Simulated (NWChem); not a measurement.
# One shape, several levels: CH6FGaSi (SMILES [CH3][Ga]([F])[SiH3])

Wanted: a comparison of 3 runs (HF/STO-3G, HF/3-21G, B3LYP/6-31G*) of CH6FGaSi. 

Program for the calculation: NWChem 7.3.0.

## Step 1: Starting point

CH6FGaSi has 10 atoms, charge 0, and is taken as a singlet. SMILES: `[CH3][Ga]([F])[SiH3]`. The shape is that of a PBE0-D4/def2-TZVP optimisation.

Bond lengths: C1–Ga2 1.958 Å, Ga2–F3 1.772 Å, Ga2–Si4 2.409 Å, C1–H5 1.091 Å, C1–H6 1.091 Å, C1–H7 1.094 Å, Si4–H8 1.485 Å, Si4–H9 1.490 Å, Si4–H10 1.489 Å. Some angles: C1–Ga2–F3 112.9°, C1–Ga2–Si4 134.0°, F3–Ga2–Si4 113.1°, Ga2–C1–H5 110.0°, Ga2–C1–H6 111.5°, Ga2–C1–H7 109.5°, Ga2–Si4–H8 111.9°, Ga2–Si4–H9 109.3°, Ga2–Si4–H10 110.1°, H5–C1–H6 109.6°.

## Step 2: Energy and forces at HF/STO-3G (run 1)

geom.nw reads:

```
start geom
title "CH6FGaSi"
memory total 2200 mb
charge 0

geometry units angstrom noautosym nocenter noautoz
C      0.862500     1.811400    -0.103400
Ga    -0.100300     0.251900     0.585000
F     -0.643900     0.461100     2.258700
Si    -0.706600    -1.886600    -0.345000
H      0.607800     2.696100     0.481400
H      0.635100     1.989900    -1.155800
H      1.939500     1.641400    -0.019200
H     -1.188800    -2.827400     0.698200
H     -1.784000    -1.696000    -1.356000
H      0.462000    -2.492900    -1.041000
end

basis spherical bse
* library STO-3G
end

scf
thresh 1e-08
maxiter 80
end

task scf gradient
```

Started as:

```bash
nwchem geom.nw > geom.out
```

The program printed:

```text
[...]
  functions       =    43
[...]
  wavefunction    = RHF
[...]
         Total SCF energy =  -2325.436542986974
      One-electron energy =  -3947.448724092092
      Two-electron energy =   1278.773460775147
 Nuclear repulsion energy =    343.238720329971
        Time for solution =      8.3s
[...]
                         RHF ENERGY GRADIENTS
    atom               coordinates                        gradient
                 x          y          z           x          y          z
   1 C       1.629889   3.423050  -0.195398    0.023435   0.039070  -0.020793
   2 Ga     -0.189540   0.476022   1.105490    0.004143  -0.022346  -0.037697
   3 F      -1.216795   0.871353   4.268324   -0.023180   0.006891   0.068700
   4 Si     -1.335280  -3.565157  -0.651955    0.001140   0.002953   0.005136
   5 H       1.148575   5.094890   0.909714   -0.004641   0.003084   0.007828
   6 H       1.200165   3.760366  -2.184145   -0.002931  -0.001775  -0.009286
   7 H       3.665124   3.101796  -0.036283    0.008584  -0.004205   0.001356
   8 H      -2.246506  -5.343011   1.319407   -0.010190  -0.018629   0.023953
   9 H      -3.371271  -3.204975  -2.562468   -0.023656   0.006476  -0.023107
  10 H       0.873053  -4.710898  -1.967205    0.027296  -0.011518  -0.016089
[...]
```

Wall time 11 s (1 thread of AMD EPYC 9R14 (Zen 4), shared host); peak memory 0.1 GiB.

## Step 3: Energy and gradient at HF/3-21G (run 2)

ch6fgasi.nw reads:

```
start ch6fgasi
memory 2200 mb

geometry units angstroms noautosym nocenter noautoz
  C     0.862500    1.811400   -0.103400
  Ga   -0.100300    0.251900    0.585000
  F    -0.643900    0.461100    2.258700
  Si   -0.706600   -1.886600   -0.345000
  H     0.607800    2.696100    0.481400
  H     0.635100    1.989900   -1.155800
  H     1.939500    1.641400   -0.019200
  H    -1.188800   -2.827400    0.698200
  H    -1.784000   -1.696000   -1.356000
  H     0.462000   -2.492900   -1.041000
end

basis spherical bse
  * library 3-21G
end

scf
  thresh 1e-08
  maxiter 80
  noprint "final vectors analysis"
end

task scf gradient
```

Started as:

```bash
nwchem ch6fgasi.nw > ch6fgasi.out
```

The program printed:

```text
[...]
  functions       =    65
[...]
  wavefunction    = RHF
[...]
         Total SCF energy =  -2341.346501343813
      One-electron energy =  -3952.228376777486
      Two-electron energy =   1267.643155103701
 Nuclear repulsion energy =    343.238720329971
        Time for solution =      4.5s
[...]
                         RHF ENERGY GRADIENTS
    atom               coordinates                        gradient
                 x          y          z           x          y          z
   1 C       1.629889   3.423050  -0.195398   -0.001254   0.003011   0.003248
   2 Ga     -0.189540   0.476022   1.105490    0.010256  -0.011409  -0.039191
   3 F      -1.216795   0.871353   4.268324   -0.010485   0.002933   0.030341
   4 Si     -1.335280  -3.565157  -0.651955    0.000515   0.004831   0.005742
   5 H       1.148575   5.094890   0.909714   -0.001871   0.002713   0.003600
   6 H       1.200165   3.760366  -2.184145   -0.001698  -0.001587  -0.004682
   7 H       3.665124   3.101796  -0.036283    0.003860  -0.003080   0.000338
   8 H      -2.246506  -5.343011   1.319407    0.000049   0.000604  -0.000350
   9 H      -3.371271  -3.204975  -2.562468    0.000895   0.000835   0.000672
  10 H       0.873053  -4.710898  -1.967205   -0.000267   0.001150   0.000281
[...]
```

Run time: 7.5 s. Hardware: 1 thread of AMD EPYC 9R14 (Zen 4), shared host; peak memory 0.1 GiB.

## Step 4: Energy and forces at B3LYP/6-31G(d) (Cartesian functions) (run 3)

work.nw reads:

```
start work
title "CH6FGaSi"
memory total 2200 mb
charge 0

geometry units angstrom noautosym nocenter noautoz
  C     0.862500    1.811400   -0.103400
  Ga   -0.100300    0.251900    0.585000
  F    -0.643900    0.461100    2.258700
  Si   -0.706600   -1.886600   -0.345000
  H     0.607800    2.696100    0.481400
  H     0.635100    1.989900   -1.155800
  H     1.939500    1.641400   -0.019200
  H    -1.188800   -2.827400    0.698200
  H    -1.784000   -1.696000   -1.356000
  H     0.462000   -2.492900   -1.041000
end

basis cartesian
  * library 6-31G*
end

dft
  xc b3lyp
  grid fine
  convergence energy 1e-08
  maxiter 100
  mulliken
end

task dft gradient
```

Started as:

```bash
nwchem work.nw > work.out
```

The program printed:

```text
[...]
          Wavefunction type:  closed shell.
          No. of atoms     :    10
          No. of electrons :    66
[...]
          Charge           :     0
          Spin multiplicity:     1
[...]
          AO basis - number of functions:    96
[...]
              XC Information
              --------------
                         B3LYP Method XC Potential
                     Hartree-Fock (Exact) Exchange  0.200
                        Slater Exchange Functional  0.800 local
                    Becke 1988 Exchange Functional  0.720 non-local
              Lee-Yang-Parr Correlation Functional  0.810
                  VWN I RPA Correlation Functional  0.190 local
[...]
 d= 0,ls=0.0,diis     1  -2355.6302183021 -2.70D+03  2.16D-02  1.31D+00     3.2
[...]
 d= 0,ls=0.0,diis    10  -2355.7290354570 -8.28D-09  7.71D-07  1.10D-08    24.3
         Total DFT energy =    -2355.729035457045
      One electron energy =    -3963.794363431161
           Coulomb energy =     1379.000535124075
    Exchange-Corr. energy =     -114.173927479930
 Nuclear repulsion energy =      343.238720329971
[...]
      Total Density - Mulliken Population Analysis
     ---------------------------------------------
    Atom       Charge   Shell Charges
 -----------   ------   -------------------------------------------------------
    1 C    6     6.61   1.99  0.67  2.11  0.65  1.16  0.02
    2 Ga  31    30.58   2.00  1.99  6.00  1.95  5.99  1.26  1.23  0.04  0.10  6.86  2.96  0.21
    3 F    9     9.42   1.99  0.94  3.29  0.98  2.16  0.05
    4 Si  14    13.78   2.00  1.99  5.96  1.05  1.97  0.25  0.47  0.09
    5 H    1     0.80   0.52  0.29
    6 H    1     0.82   0.52  0.30
    7 H    1     0.82   0.52  0.30
    8 H    1     1.05   0.51  0.54
    9 H    1     1.06   0.51  0.55
   10 H    1     1.06   0.51  0.55
[...]
  wavefunction    = closed shell
                         DFT ENERGY GRADIENTS
    atom               coordinates                        gradient
                 x          y          z           x          y          z
   1 C       1.629889   3.423050  -0.195398   -0.002017  -0.002547   0.001357
   2 Ga     -0.189540   0.476022   1.105490    0.001387   0.001811  -0.001663
   3 F      -1.216795   0.871353   4.268324    0.000519  -0.000755  -0.002355
   4 Si     -1.335280  -3.565157  -0.651955    0.000276   0.001716   0.001453
   5 H       1.148575   5.094890   0.909714    0.000611  -0.001959  -0.000949
   6 H       1.200165   3.760366  -2.184145    0.000725  -0.000508   0.002044
   7 H       3.665124   3.101796  -0.036283   -0.002035   0.000502  -0.000472
   8 H      -2.246506  -5.343011   1.319407    0.000211   0.000631  -0.000095
   9 H      -3.371271  -3.204975  -2.562468    0.000490   0.000430   0.000363
  10 H       0.873053  -4.710898  -1.967205   -0.000166   0.000679   0.000318
[...]
```

Run time: 41 s. Hardware: 1 thread of AMD EPYC 9R14 (Zen 4), shared host; peak memory 0.13 GiB.

## Step 5: All runs side by side

```csv
run,level,Cartesian functions,iteration cap,energy (Eh),dipole moment (D),HOMO energy (eV),LUMO energy (eV),wall time
1,HF/STO-3G,no,80,-2325.436543,1.02,-6.65,5.16,11 s
2,HF/3-21G,no,80,-2341.346501,2.55,–,–,7.5 s
3,B3LYP/6-31G* (Cartesian functions),yes,100,-2355.729035,2.39,-7.29,-1.55,41 s
```

## Step 6: What came out

| quantity | value |
| --- | --- |
| run 3: total energy | -2355.72904 Eh |
| run 3: dipole moment | 2.39 D |
| run 3: HOMO energy | -7.29 eV |
| run 3: LUMO energy | -1.55 eV |
| run 3: HOMO–LUMO gap | 5.74 eV |
| run 3: largest force on an atom | 0.181 eV/Å |

What this shows: The dipole moment (its size) runs from 1.02 D (HF/STO-3G) to 2.55 D (HF/3-21G). In run 1 the basis is minimal, so the values are rough. All runs together took 60 s, the longest 41 s.
